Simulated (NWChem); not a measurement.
|  | SMILES | formula | geometry optimised at |
|---|---|---|---|
| A | [NH2][Ge][Br] | GeNH2Br, singlet | PBE0/def2-SVP |
| B | CC#C[SiH3] | C3H6Si | PBE0/def2-SVP |
| C | F[C@H]1C=C(Cl)C1 | C4H4ClF | PBE0/def2-SVP |
| D | [SH][TiH2][SH] | TiH4S2 | PBE0/def2-SVP |

Q: Rank by dipole moment, lowest first, as NWChem gives it at PBE/STO-3G. Flexible species stand in one conformer each, which need not be the lowest.

A: B (0.30 D), D (0.68 D), C (1.34 D), A (3.08 D)
